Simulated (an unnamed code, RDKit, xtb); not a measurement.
**C5H6F2O2: ranking a sample of isomers**

A sample of isomers of C5H6F2O2 is drawn. Aim: find which of them has the lowest free energy at 298.15 K, then its properties. The sample is small against all isomers, and the most stable one of this formula need not be in it.

The funnel: GFN2-xTB relaxations, single points with a density functional, relaxations at B3LYP/def2-SVP, harmonic vibrations (at GFN2-xTB), and a last energy at a higher level. All values are calculated.

**1. Possible bonding patterns**

Isomers were taken from a list of plausible structures; this is a sample, not all of them. That gives 14 candidates.

| label | SMILES | spin |
| --- | --- | --- |
| c132 | O=C[C@@H]1COCC1(F)F | singlet |
| c171 | F[C@@H]1O[C@H]2C[C@@H]1[C@H](F)O2 | singlet |
| c267 | FC(F)OC1=CCOC1 | singlet |
| c361 | O=C1OCC[C@@H](F)[C@H]1F | singlet |
| c403 | C=C(C=O)OCC(F)F | singlet |
| c439 | C=C1CC(F)(F)OCO1 | singlet |
| c445 | O=C1CO[C@]1(F)CCF | singlet |
| c518 | FC(F)O[C@@H]1C=COC1 | singlet |
| c589 | O=C(F)CCCC(=O)F | singlet |
| c640 | CCC(=O)OC=C(F)F | singlet |
| c733 | C=C(CC=O)OC(F)F | singlet |
| c960 | C=C[C@@H]1OCC(F)(F)O1 | singlet |
| c978 | O=C1C[C@@H](F)[C@H]1OCF | singlet |
| c991 | FC(F)OC1=CCCO1 | singlet |

Candidates are built by distance geometry, with a force field where one applies, in up to four conformers (letters a to d).

**2. First filter: tight binding**

All 40 starts are relaxed the same way. One of them, c403a (taken from a list of plausible isomers, embedded by distance geometry and MMFF94), in full:

start.xyz

```xyz
15
c403a
C     -0.518543     0.718028    -0.925591
C     -1.043322     0.533330     0.283707
C     -2.554267     0.708308     0.422768
C      1.042121     0.020537     1.376354
C      1.572839    -0.338518     2.730957
F      2.914954    -0.199950     2.773491
F      1.283474    -1.591386     3.010432
O     -3.282510     1.022806    -0.461799
O     -0.365797     0.218220     1.473514
H      0.525885     0.517709    -1.128125
H     -1.155868     0.891771    -1.781295
H     -2.913978     0.583891     1.443498
H      1.521012     0.927149     1.021759
H      1.193814    -0.816763     0.710047
H      1.094662     0.293885     3.577029
```

Run with:

```bash
$ xtb start.xyz --gfn 2 --opt
```

Output (excerpt; [...] marks lines left out):

```text
* xtb version 6.7.1
[...]
          :  # basis functions                  42          :
[...]
          :  # electrons                        52          :
[...]
          :  Hamiltonian                  GFN2-xTB          :
[...]
          :  net charge                          0          :
          :  unpaired electrons                  0          :
[...]
   *** convergence criteria satisfied after 11 iterations ***
[...]
   *** GEOMETRY OPTIMIZATION CONVERGED AFTER 10 ITERATIONS ***
[...]
   *** convergence criteria satisfied after 3 iterations ***
[...]
         ::                     SUMMARY                     ::
         :::::::::::::::::::::::::::::::::::::::::::::::::::::
         :: total energy             -31.307074018611 Eh    ::
         :: gradient norm              0.000576239086 Eh/a0 ::
         :: HOMO-LUMO gap              3.092101119487 eV    ::
         ::.................................................::
         :: SCC energy               -31.563627454362 Eh    ::
         :: -> isotropic ES            0.059958126428 Eh    ::
         :: -> anisotropic ES          0.001879273373 Eh    ::
         :: -> anisotropic XC         -0.007599363579 Eh    ::
         :: -> dispersion             -0.008959245510 Eh    ::
         :: repulsion energy           0.256553435751 Eh    ::
         :: add. restraining           0.000000000000 Eh    ::
         :: total charge              -0.000000000000 e     ::
         :::::::::::::::::::::::::::::::::::::::::::::::::::::
[...]
        26        2.0000           -0.4222116             -11.4890 (HOMO)
        27                         -0.3085790              -8.3969 (LUMO)
[...]
     #   Z          covCN         q      C6AA      α(0)
     1   6          2.841    -0.111    30.810     9.097
     2   6          2.837     0.122    25.312     8.245
     3   6          2.765     0.203    23.680     7.969
     4   6          3.699     0.067    19.615     6.334
     5   6          3.466     0.300    17.807     6.340
     6   9          0.787    -0.218    11.428     3.993
     7   9          0.787    -0.211    11.345     3.979
     8   8          0.856    -0.302    19.821     5.969
     9   8          1.706    -0.267    18.431     5.796
    10   1          0.926     0.061     2.183     2.310
    11   1          0.926     0.088     1.896     2.153
    12   1          0.923     0.045     2.385     2.415
    13   1          0.923     0.066     2.130     2.282
    14   1          0.923     0.074     2.045     2.236
[...]
     #   Z sym  total        # sym  WBO       # sym  WBO       # sym  WBO
 ---------------------------------------------------------------------------
     1   6      3.985 --     2      1.772    10      0.972    11      0.968
                             9      0.129
     2   6      3.929 --     1      1.772     9      1.045     3      1.023
     3   6      3.926 --     8      1.901     2      1.023    12      0.931
     4   6      3.950 --     9      0.982     5      0.975    13      0.961
                            14      0.961
     5   6      3.855 --     4      0.975     7      0.960     6      0.953
                            15      0.945
     6   9      1.045 --     5      0.953
     7   9      1.055 --     5      0.960
     8   8      2.104 --     3      1.901
     9   8      2.228 --     2      1.045     4      0.982     1      0.129
    10   1      0.996 --     1      0.972
[...]
molecular dipole:
                 x           y           z       tot (Debye)
 q only:        0.435       0.393      -0.244
   full:        0.588       0.437      -0.145       1.900
molecular quadrupole (traceless):
[...]
          | TOTAL ENERGY              -31.307074018611 Eh   |
          | GRADIENT NORM               0.000576239086 Eh/α |
          | HOMO-LUMO GAP               3.092101119487 eV   |
           -------------------------------------------------
[...]
```

**3. The minima found**

40 of the 40 relaxations converged; 2 ended on a minimum already found. 38 distinct structures remain, the lowest 22 here:

| label | start | SMILES after | spin | energy (kcal/mol) |
| --- | --- | --- | --- | --- |
| c171a | drawn | F[C@@H]1O[C@H]2C[C@@H]1[C@H](F)O2 | singlet | 0.0 |
| c589a | drawn | O=C(F)CCCC(=O)F | singlet | 8.6 |
| c589b | drawn | O=C(F)CCCC(=O)F | singlet | 9.6 |
| c589d | drawn | O=C(F)CCCC(=O)F | singlet | 10.2 |
| c361b | drawn | O=C1OCC[C@@H](F)[C@H]1F | singlet | 10.6 |
| c589c | drawn | O=C(F)CCCC(=O)F | singlet | 10.6 |
| c361a | drawn | O=C1OCC[C@@H](F)[C@H]1F | singlet | 12.6 |
| c439b | drawn | C=C1CC(F)(F)OCO1 | singlet | 14.4 |
| c439a | drawn | C=C1CC(F)(F)OCO1 | singlet | 15.1 |
| c991b | drawn | FC(F)OC1=CCCO1 | singlet | 16.6 |
| c991a | drawn | FC(F)OC1=CCCO1 | singlet | 16.6 |
| c991c | drawn | FC(F)OC1=CCCO1 | singlet | 19.1 |
| c518b | drawn | FC(F)O[C@@H]1C=COC1 | singlet | 22.5 |
| c960a | drawn | C=C[C@@H]1OCC(F)(F)O1 | singlet | 22.5 |
| c960c | drawn | C=C[C@@H]1OCC(F)(F)O1 | singlet | 22.6 |
| c518a | drawn | FC(F)O[C@@H]1C=COC1 | singlet | 22.7 |
| c960d | drawn | C=C[C@@H]1OCC(F)(F)O1 | singlet | 22.9 |
| c267a | drawn | FC(F)OC1=CCOC1 | singlet | 24.5 |
| c132a | drawn | O=C[C@@H]1COCC1(F)F | singlet | 24.5 |
| c132b | drawn | O=C[C@@H]1COCC1(F)F | singlet | 25.0 |
| c640a | drawn | CCC(=O)OC=C(F)F | singlet | 25.4 |
| c640b | drawn | CCC(=O)OC=C(F)F | singlet | 25.6 |

**4. Single points on the low minima**

A choice of the minima (the low ones first, few conformers of a pattern, up to a cap) and the lowest that fell apart get a single point at r2SCAN-D4/def2-SVP on the tight-binding geometry, and one at HF/STO-3G for comparison. The lowest singlets are also tried as triplets at the same geometry (label ending in t). Within 30 kcal/mol but not screened, among others: c589d, c589c, c991c, c960d, c640a, c640b, c267b, c132c. The first, c171a:

input.yaml

```yaml
basis:
  gaussian: {orbitals: def2-SVP}
crystal:
  periodic: [false, false, false]
  atoms:
    - {symbol: C, position_ang: [-0.576010, -1.224462, 0.087884]}
    - {symbol: C, position_ang: [-1.781042, 0.619173, -0.320480]}
    - {symbol: C, position_ang: [-1.379269, 0.707244, 1.152633]}
    - {symbol: C, position_ang: [-0.051528, 0.016286, 0.832741]}
    - {symbol: C, position_ang: [0.431685, 0.959960, -0.280614]}
    - {symbol: F, position_ang: [0.347562, -1.682941, -0.816871]}
    - {symbol: F, position_ang: [0.927446, 2.117972, 0.274402]}
    - {symbol: O, position_ang: [-1.720714, -0.777446, -0.568751]}
    - {symbol: O, position_ang: [-0.723729, 1.253963, -1.001993]}
    - {symbol: H, position_ang: [-0.808087, -2.083219, 0.732066]}
    - {symbol: H, position_ang: [-2.733330, 1.004332, -0.670537]}
    - {symbol: H, position_ang: [-2.032310, 0.135307, 1.805341]}
    - {symbol: H, position_ang: [-1.256066, 1.728093, 1.503965]}
    - {symbol: H, position_ang: [0.665094, -0.165718, 1.624923]}
    - {symbol: H, position_ang: [1.222986, 0.568495, -0.928218]}
hamiltonian: {xc: r2scan, dispersion: d4}
scf: {lower_state_search: "off"}
```

Run with:

```bash
$ dft run input.yaml --threads 4 --pin off --max-ram 7830MiB --events-out events.jsonl --progress --plain --runs-dir runs
```

Output (excerpt; [...] marks lines left out):

```text
Warning: RAYON_NUM_THREADS=4 ignored (pool sized by the plan → 4); use --threads N
Functional definition: r2SCAN
  name "r2SCAN"
[...]
1720 factors; their error is unknown
[...]
mean field -14791.69035703 eV, -543.5845944532 hartree, gradient 7.7e-6 eV, S^2 0.000000; 0 other end points of the search recorded, 0 dependent functions left out
reference -14791.69036578 eV, -543.5845947747 hartree; 35, 35 occupied and 121, 121 virtual orbitals, 1720 factors
Total energy: -14791.78895170 eV, -543.5882177402 hartree
Checks for a lower state left out: stability, starts, cluster_reference, orbital_swaps, neighbouring_geometries, increment
```

It took 2.4 s on 4 threads of Arm Neoverse V1, shared host; peak memory 0.22 GiB.

Relative energies in kcal/mol, each column from its lowest structure that stays in one piece:

| label | SMILES | spin | GFN2-xTB | HF/STO-3G | r2SCAN-D4/def2-SVP |
| --- | --- | --- | --- | --- | --- |
| c589a | O=C(F)CCCC(=O)F | singlet | 8.6 | 33.5 | 0.0 |
| c589b | O=C(F)CCCC(=O)F | singlet | 9.6 | 33.4 | 1.0 |
| c361a | O=C1OCC[C@@H](F)[C@H]1F | singlet | 12.6 | 27.8 | 26.1 |
| c171a | F[C@@H]1O[C@H]2C[C@@H]1[C@H](F)O2 | singlet | 0.0 | 0.0 | 27.7 |
| c361b | O=C1OCC[C@@H](F)[C@H]1F | singlet | 10.6 | 26.5 | 28.4 |
| c439a | C=C1CC(F)(F)OCO1 | singlet | 15.1 | 28.7 | 33.1 |
| c439b | C=C1CC(F)(F)OCO1 | singlet | 14.4 | 29.5 | 34.3 |
| c132a | O=C[C@@H]1COCC1(F)F | singlet | 24.5 | 27.4 | 39.6 |
| c132b | O=C[C@@H]1COCC1(F)F | singlet | 25.0 | 28.2 | 40.2 |
| c960a | C=C[C@@H]1OCC(F)(F)O1 | singlet | 22.5 | 32.7 | 42.3 |
| c960c | C=C[C@@H]1OCC(F)(F)O1 | singlet | 22.6 | 33.2 | 42.7 |
| c991b | FC(F)OC1=CCCO1 | singlet | 16.6 | 29.6 | 43.4 |
| c991a | FC(F)OC1=CCCO1 | singlet | 16.6 | 29.7 | 43.4 |
| c518a | FC(F)O[C@@H]1C=COC1 | singlet | 22.7 | 38.5 | 45.3 |
| c518b | FC(F)O[C@@H]1C=COC1 | singlet | 22.5 | 38.0 | 45.4 |
| c267a | FC(F)OC1=CCOC1 | singlet | 24.5 | 37.7 | 49.4 |
| c589at | O=C(F)CCCC(=O)F | triplet | – | – | 124.8 |
| c361at | O=C1OCC[C@@H](F)[C@H]1F | triplet | – | – | 139.2 |

Measured from c589a, GFN2-xTB misplaces c171a by 36 kcal/mol against r2SCAN-D4/def2-SVP, so minima dropped on its energies alone could hide the lowest isomer.

**5. Third filter: density-functional geometries**

3 candidates are relaxed at B3LYP/def2-SVP (chosen among the lowest in one piece, one conformer a pattern). The first, c589a:

input.yaml

```yaml
crystal:
  periodic: [false, false, false]
  atoms:
    - {symbol: C, position_ang: [0.923789, -1.169449, 0.088728]}
    - {symbol: C, position_ang: [-0.137655, -0.265994, -0.434774]}
    - {symbol: C, position_ang: [-0.525426, 0.834223, 0.553775]}
    - {symbol: C, position_ang: [0.619782, 1.803531, 0.849286]}
    - {symbol: C, position_ang: [1.052025, 2.575367, -0.348176]}
    - {symbol: F, position_ang: [1.153709, -2.187730, -0.788797]}
    - {symbol: F, position_ang: [2.003272, 3.489826, -0.003353]}
    - {symbol: O, position_ang: [1.547912, -1.122177, 1.089836]}
    - {symbol: O, position_ang: [0.705983, 2.503820, -1.474715]}
    - {symbol: H, position_ang: [0.219492, 0.167449, -1.373783]}
    - {symbol: H, position_ang: [-1.005849, -0.881746, -0.684499]}
    - {symbol: H, position_ang: [-0.841608, 0.378191, 1.493085]}
    - {symbol: H, position_ang: [-1.368322, 1.388921, 0.138933]}
    - {symbol: H, position_ang: [0.325867, 2.521520, 1.619511]}
    - {symbol: H, position_ang: [1.489912, 1.265885, 1.237738]}
basis:
  gaussian: {orbitals: def2-SVP}
scf: {lower_state_search: "off"}
relax: {f_tol: 0.006}
hamiltonian: {xc: {name: B3LYP}}
```

Run with:

```bash
$ dft run input.yaml --threads 4 --pin off --max-ram 7830MiB --events-out events.jsonl --progress --plain --runs-dir runs
```

Output (excerpt; [...] marks lines left out):

```text
Warning: RAYON_NUM_THREADS=4 ignored (pool sized by the plan → 4); use --threads N
[...]
Functional definition: B3LYP
  name "B3LYP"
[...]
1721 factors; integrals over basis functions are off by at most 3.5e-4 eV
[...]
mean field -14800.18932106 eV, -543.8969256203 hartree, gradient 2.7e-6 eV, S^2 0.000000; 0 other end points of the search recorded, 0 dependent functions left out
[...]
reference -14800.18954851 eV, -543.8969339789 hartree; 35, 35 occupied and 121, 121 virtual orbitals, 1721 factors
relax step   1: F+E_penalty+E_count = -14800.18932106 eV  Δ(F+E_penalty+E_count) = +0.000e0 eV  max|allowed force component| = 8.647e-1 eV/Å  Δτ_max = 0.0000 Å  (17 SCF iters, accepted)
[...]
relax step   4: F+E_penalty+E_count = -14800.24015949 eV  Δ(F+E_penalty+E_count) = -5.453e-3 eV  max|allowed force component| = 1.995e-1 eV/Å  Δτ_max = 0.0166 Å  (21 SCF iters, accepted)
[...]
Atom 6 at     2.002982     3.546823     0.003951 Å, force    -0.000100    -0.000170     0.000195 eV/Å
Atom 7 at     1.487564    -1.220897     1.132711 Å, force    -0.001319    -0.000046    -0.002959 eV/Å
Atom 8 at     0.649459     2.613526    -1.464092 Å, force     0.000901     0.000386     0.002878 eV/Å
Atom 9 at     0.242153     0.105464    -1.392730 Å, force     0.000144    -0.000292    -0.000507 eV/Å
Atom 10 at    -1.013454    -0.893977    -0.693138 Å, force     0.000141     0.000150     0.000315 eV/Å
Atom 11 at    -0.822096     0.392434     1.492818 Å, force    -0.000381    -0.000107     0.000325 eV/Å
Atom 12 at    -1.355302     1.374698     0.121263 Å, force    -0.000556     0.000151     0.000102 eV/Å
Atom 13 at     0.332568     2.531118     1.632593 Å, force    -0.000261    -0.000149    -0.000263 eV/Å
Atom 14 at     1.528616     1.318991     1.226345 Å, force     0.000548     0.000326     0.000155 eV/Å
Dipole moment:    -0.486114     0.042188     0.219199 e Å
Checks for a lower state left out: stability, starts, cluster_reference, orbital_swaps, neighbouring_geometries, increment
```

Run time: 32 s. Hardware: 4 threads of Arm Neoverse V1, shared host; peak memory 0.43 GiB.

Energy change by step (eV): 0.0000, -0.0416, -0.0454, -0.0508, -0.0521, -0.0525, -0.0526, -0.0528, -0.0529, -0.0530, -0.0530, -0.0530.

After the run. Bond lengths: C1–C2 1.504 Å, C2–C3 1.531 Å, C3–C4 1.531 Å, C4–C5 1.504 Å, C1–F6 1.350 Å, C5–F7 1.350 Å, C1–O8 1.188 Å, C5–O9 1.188 Å, C2–H10 1.103 Å, C2–H11 1.103 Å, C3–H12 1.101 Å, C3–H13 1.101 Å, C4–H14 1.103 Å, C4–H15 1.103 Å. Some angles: C1–C2–C3 114.2°, C2–C1–F6 110.8°, C2–C1–O8 128.8°, F6–C1–O8 120.4°, C2–C3–C4 115.2°, C3–C4–C5 114.2°, C4–C5–F7 110.9°, C4–C5–O9 128.8°, F7–C5–O9 120.4°, C1–C2–H10 107.9°.

**6. The relaxed candidates**

| label | spin | r2SCAN-D4/def2-SVP (kcal/mol) | B3LYP/def2-SVP, relaxed (kcal/mol) | time |
| --- | --- | --- | --- | --- |
| c589a | singlet | 0.0 | 0.0 | 32 s |
| c361a | singlet | 26.1 | 26.6 | 26 s |
| c171a | singlet | 27.7 | 32.5 | 17 s |

c589a: Bond lengths: C1–C2 1.504 Å, C2–C3 1.531 Å, C3–C4 1.531 Å, C4–C5 1.504 Å, C1–F6 1.350 Å, C5–F7 1.350 Å, C1–O8 1.188 Å, C5–O9 1.188 Å, C2–H10 1.103 Å, C2–H11 1.103 Å, C3–H12 1.101 Å, C3–H13 1.101 Å, C4–H14 1.103 Å, C4–H15 1.103 Å. Some angles: C1–C2–C3 114.2°, C2–C1–F6 110.8°, C2–C1–O8 128.8°, F6–C1–O8 120.4°, C2–C3–C4 115.2°, C3–C4–C5 114.2°, C4–C5–F7 110.9°, C4–C5–O9 128.8°, F7–C5–O9 120.4°, C1–C2–H10 107.9°.

c361a: Bond lengths: C2–C3 1.524 Å, C3–C4 1.521 Å, C1–C5 1.539 Å, C4–C5 1.519 Å, C4–F6 1.389 Å, C5–F7 1.365 Å, C1–O8 1.194 Å, C1–O9 1.355 Å, C2–O9 1.437 Å, C2–H10 1.102 Å, C2–H11 1.098 Å, C3–H12 1.103 Å, C3–H13 1.101 Å, C4–H14 1.103 Å, C5–H15 1.107 Å. Some angles: C2–C3–C4 109.1°, C3–C2–O9 113.3°, C3–C4–C5 108.6°, C3–C4–F6 108.9°, C5–C4–F6 108.5°, C1–C5–C4 112.9°, C1–C5–F7 109.9°, C4–C5–F7 111.0°, C5–C1–O8 122.7°, C5–C1–O9 115.7°.

c171a: Bond lengths: C2–C3 1.529 Å, C1–C4 1.542 Å, C3–C4 1.542 Å, C4–C5 1.538 Å, C1–F6 1.375 Å, C5–F7 1.376 Å, C1–O8 1.405 Å, C2–O8 1.427 Å, C2–O9 1.421 Å, C5–O9 1.406 Å, C1–H10 1.103 Å, C2–H11 1.095 Å, C3–H12 1.099 Å, C3–H13 1.098 Å, C4–H14 1.096 Å, C5–H15 1.099 Å. Some angles: C2–C3–C4 89.7°, C3–C2–O8 102.4°, C3–C2–O9 103.9°, O8–C2–O9 109.1°, C1–C4–C3 99.8°, C1–C4–C5 106.2°, C3–C4–C5 98.7°, C4–C1–F6 111.5°, C4–C1–O8 103.9°, F6–C1–O8 110.2°.

**7. Harmonic analysis of the finalists**

The lowest few in one piece go on as finalists. In this search the thermal terms come from GFN2-xTB at its own nearest minimum. The first, c589a:

start.xyz

```xyz
15
c589a
C      0.907228    -1.250566     0.096333
C     -0.125145    -0.293630    -0.432362
C     -0.492949     0.831860     0.538406
C      0.631111     1.827881     0.836456
C      1.047173     2.659241    -0.345396
F      1.142975    -2.241329    -0.790363
F      2.002982     3.546823     0.003951
O      1.487564    -1.220897     1.132711
O      0.649459     2.613526    -1.464092
H      0.242153     0.105464    -1.392730
H     -1.013454    -0.893977    -0.693138
H     -0.822096     0.392434     1.492818
H     -1.355302     1.374698     0.121263
H      0.332568     2.531118     1.632593
H      1.528616     1.318991     1.226345
```

Run with:

```bash
$ xtb start.xyz --gfn 2 --ohess tight
```

Output (excerpt; [...] marks lines left out):

```text
* xtb version 6.7.1
[...]
          :  # basis functions                  42          :
[...]
          :  # electrons                        52          :
[...]
          :  Hamiltonian                  GFN2-xTB          :
[...]
          :  net charge                          0          :
          :  unpaired electrons                  0          :
[...]
   *** convergence criteria satisfied after 10 iterations ***
[...]
   *** GEOMETRY OPTIMIZATION CONVERGED AFTER 11 ITERATIONS ***
[...]
   *** convergence criteria satisfied after 3 iterations ***
[...]
         ::                     SUMMARY                     ::
         :::::::::::::::::::::::::::::::::::::::::::::::::::::
         :: total energy             -31.369637438576 Eh    ::
         :: gradient norm              0.000394429392 Eh/a0 ::
         :: HOMO-LUMO gap              4.722647008451 eV    ::
         ::.................................................::
         :: SCC energy               -31.639793437466 Eh    ::
         :: -> isotropic ES            0.072494071793 Eh    ::
         :: -> anisotropic ES         -0.001031229361 Eh    ::
         :: -> anisotropic XC         -0.003417134064 Eh    ::
         :: -> dispersion             -0.009534209916 Eh    ::
         :: repulsion energy           0.270155998890 Eh    ::
         :: add. restraining           0.000000000000 Eh    ::
         :: total charge              -0.000000000000 e     ::
         :::::::::::::::::::::::::::::::::::::::::::::::::::::
[...]
        26        2.0000           -0.4576466             -12.4532 (HOMO)
        27                         -0.2840925              -7.7306 (LUMO)
[...]
molecular dipole:
                 x           y           z       tot (Debye)
 q only:       -1.252       0.108       0.564
   full:       -1.300       0.112       0.586       3.635
molecular quadrupole (traceless):
[...]
          | TOTAL ENERGY              -31.369637438577 Eh   |
          | TOTAL ENTHALPY            -31.254166366456 Eh   |
          | TOTAL FREE ENERGY         -31.298975007464 Eh   |
          | GRADIENT NORM               0.000394522000 Eh/α |
[...]
```

**8. Zero-point energy and free-energy terms**

As xtb prints them, at 298.15 K, with its own treatment of low modes:

| label | SMILES | spin | lowest mode (cm⁻¹) | zero-point (kcal/mol) | G − E (kcal/mol) |
| --- | --- | --- | --- | --- | --- |
| c589a | O=C(F)CCCC(=O)F | singlet | 40 | 66.0 | 44.3 |
| c361a | O=C1OCC[C@@H](F)[C@H]1F | singlet | 59 | 67.4 | 46.8 |
| c171a | F[C@@H]1O[C@H]2C[C@@H]1[C@H](F)O2 | singlet | 139 | 68.6 | 49.0 |

[end of part 1 of 2]
